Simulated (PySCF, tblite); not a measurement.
**C₅H₁₀BrFGe: geometry, infrared bands and NMR shifts**

What infrared bands and NMR shifts should C₅H₁₀BrFGe (`C=C[CH2][GeH2][C@@H](F)CBr`) show?

Computed with tblite 0.8.0 and PySCF 2.14.0, with density-fitted response routines of our own, on a single molecule in the gas phase. Atoms count from 0, in the outputs and in this text.

## (1) The molecule as given

18 atoms, charge 0, multiplicity 1; geometry from: force field or distance geometry start.

Bonds of the start (Å): C0–C1 1.33, C1–C2 1.46, C2–Ge3 1.91, Ge3–C4 1.97, C4–F5 1.39, C4–C6 1.54, C6–Br7 1.94, C0–H8 1.10, C0–H9 1.07, C1–H10 1.11, C2–H11 1.14, C2–H12 1.13, Ge3–H13 1.56, Ge3–H14 1.53, C4–H15 1.10, C6–H16 1.10, C6–H17 1.10.

## (2) Geometry optimisation with GFN2-xTB

Job settings and geometry (Å):

```
{"job": {"kind": "relax", "xc": "GFN2-xTB", "basis": "xTB"}, "charge": 0, "multiplicity": 1}
C     -1.247800     1.637700     1.833800
C     -2.077100     0.825000     1.193700
C     -1.767200     0.045200     0.004300
Ge    -0.033100     0.236500    -0.764100
C      1.035300    -1.415500    -0.594800
F      0.933500    -2.144100    -1.768600
C      2.497900    -0.949900    -0.532000
Br     2.912400     0.034700    -2.153200
H     -1.552100     2.185700     2.742200
H     -0.260500     1.765600     1.435900
H     -3.084400     0.713800     1.638900
H     -2.532100     0.348700    -0.785000
H     -2.025400    -1.041700     0.170800
H     -0.210400     0.410600    -2.308000
H      0.788000     1.437800    -0.284300
H      0.789700    -1.990100     0.306600
H      2.658600    -0.273800     0.326800
H      3.166000    -1.819700    -0.474600
```

On the command line:

```bash
> OMP_NUM_THREADS=1 python probes_run.py task.json out
```

This one command runs all jobs of the session in turn.

Standard output:

```text
step      E/eV     max force
  0    -720.39442    2.562
  1    -720.61612    1.145
  2    -720.67808    0.893
  3    -720.70944    0.521
  4    -720.73645    0.487
  5    -720.75889    0.284
  6    -720.76751    0.285
  7    -720.78135    0.300
  8    -720.79322    0.343
  9    -720.80359    0.249
 10    -720.80990    0.169
 11    -720.81457    0.173
 12    -720.81924    0.213
 13    -720.82466    0.229
 14    -720.82964    0.138
 15    -720.83359    0.126
 16    -720.83705    0.123
 17    -720.84045    0.177
 18    -720.84350    0.155
 19    -720.84599    0.122
 20    -720.84824    0.114
 21    -720.85084    0.130
 22    -720.85406    0.158
 23    -720.85764    0.140
 24    -720.86114    0.133
 25    -720.86441    0.115
 26    -720.86746    0.131
 27    -720.87038    0.140
 28    -720.87308    0.126
 29    -720.87537    0.126
 30    -720.87732    0.087
 31    -720.87921    0.096
 32    -720.88112    0.103
 33    -720.88277    0.108
 34    -720.88397    0.083
 35    -720.88495    0.077
 36    -720.88612    0.088
 37    -720.88766    0.123
 38    -720.88934    0.128
 39    -720.89076    0.100
 40    -720.89193    0.080
 41    -720.89312    0.090
 42    -720.89457    0.110
 43    -720.89636    0.149
 44    -720.89839    0.141
 45    -720.90042    0.139
 46    -720.90265    0.178
 47    -720.90520    0.147
 48    -720.90949    0.160
 49    -720.91179    0.131
 50    -720.91416    0.110
 51    -720.91622    0.106
 52    -720.91839    0.137
 53    -720.92077    0.116
 54    -720.92283    0.112
 55    -720.92470    0.084
 56    -720.92574    0.084
 57    -720.92702    0.081
 58    -720.92803    0.086
 59    -720.92903    0.071
 60    -720.92967    0.056
 61    -720.93027    0.055
 62    -720.93096    0.063
 63    -720.93185    0.073
 64    -720.93274    0.082
 65    -720.93355    0.076
 66    -720.93428    0.064
 67    -720.93508    0.061
 68    -720.93594    0.068
 69    -720.93682    0.071
 70    -720.93763    0.063
 71    -720.93839    0.067
 72    -720.93904    0.057
 73    -720.93972    0.095
 74    -720.94069    0.092
 75    -720.94222    0.131
 76    -720.94415    0.171
 77    -720.94609    0.135
 78    -720.94759    0.083
 79    -720.94878    0.079
 80    -720.95002    0.127
 81    -720.95184    0.179
 82    -720.95392    0.149
 83    -720.95563    0.094
 84    -720.95687    0.111
 85    -720.95786    0.082
 86    -720.95858    0.077
 87    -720.95953    0.079
 88    -720.96053    0.065
 89    -720.96105    0.054
 90    -720.96152    0.053
 91    -720.96188    0.046
 92    -720.96215    0.038
 93    -720.96239    0.037
 94    -720.96260    0.028
 95    -720.96280    0.030
 96    -720.96303    0.033
 97    -720.96328    0.035
 98    -720.96353    0.039
 99    -720.96376    0.035
100    -720.96400    0.040
101    -720.96430    0.041
102    -720.96470    0.046
103    -720.96516    0.046
104    -720.96561    0.049
105    -720.96598    0.035
106    -720.96633    0.048
107    -720.96670    0.040
108    -720.96708    0.065
109    -720.96745    0.047
110    -720.96777    0.051
111    -720.96796    0.042
112    -720.96829    0.041
113    -720.96852    0.043
114    -720.96871    0.025
115    -720.96889    0.023
116    -720.96904    0.028
117    -720.96916    0.023
118    -720.96924    0.018
119    -720.96930    0.021
120    -720.96938    0.023
121    -720.96945    0.018
122    -720.96951    0.020
123    -720.96957    0.018
124    -720.96965    0.023
125    -720.96974    0.028
126    -720.96984    0.021
127    -720.96991    0.019
128    -720.96996    0.017
129    -720.97001    0.016
130    -720.97007    0.019
131    -720.97017    0.025
132    -720.97029    0.031
133    -720.97043    0.029
134    -720.97056    0.029
135    -720.97068    0.026
136    -720.97081    0.025
137    -720.97095    0.034
138    -720.97111    0.037
139    -720.97127    0.028
140    -720.97140    0.025
141    -720.97150    0.018
142    -720.97157    0.018
143    -720.97164    0.023
144    -720.97172    0.023
145    -720.97180    0.020
146    -720.97188    0.023
147    -720.97196    0.028
148    -720.97204    0.025
149    -720.97213    0.023
150    -720.97220    0.019
151    -720.97224    0.013
152    -720.97227    0.013
153    -720.97229    0.012
154    -720.97231    0.009
```

The steps of the relaxation: (not every step is listed)

```csv
step,energy from step 0 (eV),largest force (eV/Å)
0,0.0000,2.5623
1,-0.2217,1.1452
2,-0.2837,0.8926
3,-0.3150,0.5213
4,-0.3420,0.4875
5,-0.3645,0.2838
6,-0.3731,0.2852
7,-0.3869,0.3004
8,-0.3988,0.3425
22,-0.4596,0.1583
36,-0.4917,0.0881
50,-0.5197,0.1105
64,-0.5383,0.0821
78,-0.5532,0.0826
92,-0.5677,0.0385
106,-0.5719,0.0478
120,-0.5750,0.0233
134,-0.5761,0.0292
148,-0.5776,0.0245
149,-0.5777,0.0234
150,-0.5778,0.0190
151,-0.5778,0.0130
152,-0.5779,0.0132
153,-0.5779,0.0124
154,-0.5779,0.0092
```

Close pairs (by a distance rule), those that changed most:

```csv
bond,before (Å),after (Å),change (Å)
C2–Ge3,1.906,1.983,+0.076
Ge3–H13,1.564,1.499,-0.065
C2–H11,1.140,1.094,-0.047
Ge3–C4,1.975,2.013,+0.038
C1–C2,1.456,1.492,+0.037
C2–H12,1.129,1.095,-0.035
C4–C6,1.536,1.509,-0.027
C0–H8,1.104,1.077,-0.027
```

The final coordinates are the input of the step that follows.

## (3) Infrared spectrum with GFN2-xTB

Job settings and geometry (Å):

```
{"job": {"kind": "ir", "xc": "GFN2-xTB", "basis": "xTB"}, "charge": 0, "multiplicity": 1}
C     -1.025822     1.111128     1.912455
C     -2.006412     0.627769     1.175008
C     -1.923899     0.298412    -0.278326
Ge    -0.130519     0.368087    -1.121215
C      1.020400    -1.038826    -0.256250
F      0.621083    -2.238240    -0.836615
C      2.509837    -0.868769    -0.428661
Br     2.972070    -0.208510    -2.201888
H     -1.156058     1.337152     2.957284
H     -0.048955     1.314245     1.495835
H     -2.975710     0.445538     1.625891
H     -2.595696     0.963479    -0.828189
H     -2.318322    -0.710605    -0.434423
H     -0.238576     0.004858    -2.571561
H      0.556456     1.704780    -1.012102
H      0.809190    -1.157765     0.813334
H      2.887223    -0.131002     0.277372
H      3.034949    -1.815413    -0.299606
```

Standard output:

```text
mode    cm-1     km/mol
  1      33.7      0.73
  2      48.4      1.72
  3      65.8      4.88
  4      80.2      0.62
  5     103.4      0.88
  6     121.8      0.60
  7     193.1      4.50
  8     216.2      8.71
  9     265.3      3.09
 10     404.3     24.48
 11     450.3     17.62
 12     476.4     21.43
 13     514.5     30.68
 14     523.8     22.46
 15     588.2     13.62
 16     631.3    125.59
 17     656.6      9.45
 18     709.3    100.92
 19     781.6     94.82
 20     828.5    183.50
 21     835.5     16.13
 22     891.4     10.92
 23     960.0      5.16
 24     987.6     31.57
 25    1006.4      8.34
 26    1045.3      6.74
 27    1050.2      1.88
 28    1116.7     11.41
 29    1130.5     25.83
 30    1183.7      6.82
 31    1243.0     17.11
 32    1252.2     17.07
 33    1284.8     15.75
 34    1289.2      2.36
 35    1403.3      1.13
 36    1415.7      7.04
 37    1432.3      4.95
 38    1719.9     21.92
 39    1948.7    257.12
 40    2040.2    332.44
 41    2900.9     33.12
 42    2917.0     27.67
 43    2943.3     24.10
 44    2989.7      6.03
 45    3004.4      8.14
 46    3027.9     36.68
 47    3052.0     72.87
 48    3118.6     50.28
```

The strongest bands and the atoms that carry them (share of the mass-weighted mode):

```csv
cm⁻¹,km/mol,atoms
631,125.6,H14 48 %
709,100.9,"H13 56 %, C4 20 %"
782,94.8,"C2 25 %, H11 21 %, H12 18 %, H14 11 %"
828,183.5,"H14 46 %, H13 44 %"
1949,257.1,"H14 84 %, H13 15 %"
2040,332.4,"H13 84 %, H14 15 %"
3052,72.9,H9 86 %
3119,50.3,H8 88 %
```

## (4) Nuclear shieldings: PBE0/pcSseg-1

Same as in step 3 but for these lines:

```diff
@@ -1,2 +1,2 @@
-{"job": {"kind": "ir", "xc": "GFN2-xTB", "basis": "xTB"}, "charge": 0, "multiplicity": 1}
+{"job": {"kind": "nmr", "xc": "PBE0", "basis": "pcSseg-1"}, "charge": 0, "multiplicity": 1}
 C     -1.025822     1.111128     1.912455
```

With the program's defaults for keys left out, this is: GIAO PBE0/pcSseg-1 NMR shielding, non-relativistic, gas phase.

Standard output:

```text
coarse grid: 70672 points
cycle   1  E = -4945.9859600074  dE = -1.158e+00  |g| = 1.189e+00  |ddm| = 3.925e+00
cycle   2  E = -4945.9343182949  dE =  5.164e-02  |g| = 1.153e+00  |ddm| = 1.187e+00
cycle   3  E = -4946.0804128594  dE = -1.461e-01  |g| = 2.482e-01  |ddm| = 8.287e-01
cycle   4  E = -4946.0888031777  dE = -8.390e-03  |g| = 8.073e-02  |ddm| = 1.812e-01
cycle   5  E = -4946.0897555863  dE = -9.524e-04  |g| = 1.577e-02  |ddm| = 6.148e-02
cycle   6  E = -4946.0898049574  dE = -4.937e-05  |g| = 4.694e-03  |ddm| = 1.621e-02
cycle   7  E = -4946.0898098878  dE = -4.930e-06  |g| = 1.546e-03  |ddm| = 4.590e-03
final grid: 147480 points
cycle   8  E = -4946.0898353201  dE =  6.965e-07  |g| = 2.421e-03  |ddm| = 4.245e-03
cycle   9  E = -4946.0898326823  dE =  2.638e-06  |g| = 4.062e-03  |ddm| = 4.831e-03
cycle  10  E = -4946.0898366633  dE = -3.981e-06  |g| = 2.341e-04  |ddm| = 3.127e-03
cycle  11  E = -4946.0898366728  dE = -9.541e-09  |g| = 4.048e-05  |ddm| = 1.849e-04
cycle  12  E = -4946.0898366731  dE = -2.256e-10  |g| = 7.643e-06  |ddm| = 2.638e-05
converged SCF energy = -4946.0898366731

GIAO shielding tensors (ppm)
atom      isotropic    diamagn.    paramagn.     s11        s22        s33       span
  0 C       64.530     257.452    -192.922    -45.510     80.907    158.192    203.703
  1 C       41.070     254.563    -213.493    -78.746     41.489    160.468    239.215
  2 C      167.565     252.159     -84.594    153.310    159.846    189.538     36.229
  3 Ge    1491.465    2755.408   -1263.943   1414.585   1490.363   1569.448    154.863
  4 C       89.542     246.791    -157.249     56.471     79.179    132.976     76.505
  5 F      397.771     475.159     -77.387    346.112    410.368    436.833     90.721
  6 C      133.922     245.817    -111.895    100.728    144.849    156.188     55.460
  7 Br    2326.702    3122.670    -795.968   1791.022   2200.479   2988.606   1197.584
  8 H       26.332      28.873      -2.541     24.103     25.240     29.652      5.548
  9 H       26.508      33.972      -7.464     23.210     25.092     31.222      8.012
 10 H       25.137      28.653      -3.516     22.565     25.302     27.544      4.979
 11 H       29.796      29.580       0.216     24.281     28.037     37.070     12.789
 12 H       29.596      31.331      -1.735     24.347     28.630     35.810     11.462
 13 H       27.328      29.309      -1.981     19.522     25.035     37.427     17.905
 14 H       26.969      29.512      -2.543     19.706     24.298     36.904     17.198
 15 H       26.105      32.297      -6.192     24.571     25.433     28.312      3.741
 16 H       27.790      28.521      -0.731     21.619     26.881     34.871     13.252
 17 H       27.327      27.313       0.014     20.237     26.422     35.323     15.086
```

Run time: 57 s. Hardware: 1 thread of Intel Xeon Platinum 8375C at 2.90GHz, shared host; peak memory 1.1 GiB.

Shifts follow as δ = σ(reference) − σ, with reference shieldings (ppm) from runs at the same level and on the same kind of geometry: 1H TMS 31.72, 13C TMS 186.9, 19F CFCl3 170.9, 73Ge GeMe4 1331, 79Br HBr 2622. The references are single molecules in the gas phase, so shifts against H2O, NH3, PH3, H3PO4 or CFCl3 are not on the usual liquid scales and can be off by tens of ppm.

```csv
atoms,environment,σ (ppm),δ (ppm)
C1,alkene CH,41.1,145.9
C0,terminal =CH2 carbon,64.5,122.4
C4,sp3 CH bonded to F and Ge,89.5,97.4
C6,sp3 CH2 bonded to Br,133.9,53.0
C2,allylic sp3 CH2 bonded to Ge,167.6,19.4
H10,hydrogen on an alkene CH,25.14,6.58
H15,hydrogen on an sp3 CH bonded to F and Ge,26.11,5.61
H8,hydrogen on a terminal =CH2 carbon,26.33,5.39
H9,hydrogen on a terminal =CH2 carbon,26.51,5.21
H14,hydrogen on a germanium bonded to 2 C,26.97,4.75
H17,hydrogen on an sp3 CH2 bonded to Br,27.33,4.39
H13,hydrogen on a germanium bonded to 2 C,27.33,4.39
H16,hydrogen on an sp3 CH2 bonded to Br,27.79,3.93
H12,hydrogen on an allylic sp3 CH2 bonded to Ge,29.60,2.12
H11,hydrogen on an allylic sp3 CH2 bonded to Ge,29.80,1.92
Ge3,"germanium bonded to 2 C, 2 H",1491,-161
F5,fluorine on an sp3 carbon,397.8,-226.8
Br7,bromine bonded to C,2327,295
```

Charges from the same density, by scheme (e):

```csv
atoms,Mulliken,IAO,Hirshfeld,ESP fit
C0,-0.18,-0.33,-0.11,-0.54
C1,-0.19,-0.12,-0.04,0.03
C2,-0.46,-0.51,-0.15,-0.35
Ge3,0.38,0.60,0.31,0.33
C4,-0.07,-0.05,-0.02,0.32
F5,-0.34,-0.33,-0.12,-0.26
C6,-0.15,-0.30,-0.06,-0.71
Br7,-0.18,-0.06,-0.03,-0.05
```

Mayer bond orders: C0–C1 1.99, C1–C2 1.02, C2–Ge3 0.94, Ge3–C4 0.82, C4–F5 0.82, C4–C6 0.99, C6–Br7 0.99.

## (5) Outcome

```
                                 quantity                                                           value
strongest single infrared mode (GFN2-xTB)                                           2040 cm⁻¹, 332 km/mol
             zero-point energy (GFN2-xTB)                                                   81.3 kcal/mol
   13C shifts against TMS (PBE0/pcSseg-1)                              145.9, 122.4, 97.4, 53.0, 19.4 ppm
    1H shifts against TMS (PBE0/pcSseg-1)  6.58, 5.61, 5.39, 5.21, 4.75, 4.39, 4.39, 3.93, 2.12, 1.92 ppm
73Ge shifts against GeMe4 (PBE0/pcSseg-1)                                                        -161 ppm
 19F shifts against CFCl3 (PBE0/pcSseg-1)                                                      -226.8 ppm
  79Br shifts against HBr (PBE0/pcSseg-1)                                                         295 ppm
```

**Reading.** The optimisation took 154 steps and gained 0.578 eV; among the close pairs (by a distance rule), C2–Ge3 changed most, from 1.906 to 1.983 Å. No mode is imaginary among the 48: a minimum at this level. The strongest single mode, at 2040 cm⁻¹, moves mainly H13. GFN2-xTB is a fitted tight-binding method: band positions and strengths are rough. Its intensities can rank the bands wrongly. C6 stands next to heavy halogen, whose spin-orbit shielding this run leaves out, so the computed shift lies too far downfield, most of all for carbon beside Br or I. The most deshielded carbon is C1 (alkene CH), at 145.9 ppm: as expected for a trigonal carbon in a double bond. H10 (hydrogen on an alkene CH) lies farthest downfield among hydrogen, at 6.58 ppm; a vinylic proton, deshielded by the sp2 carbon and the C=C anisotropy. At PBE0/pcSseg-1: Shielding is most anisotropic at Br7 (span 1198 ppm, paramagnetic term -796 ppm). Spin-orbit coupling is left out, which matters for shieldings and couplings at and beside the heavy atoms.
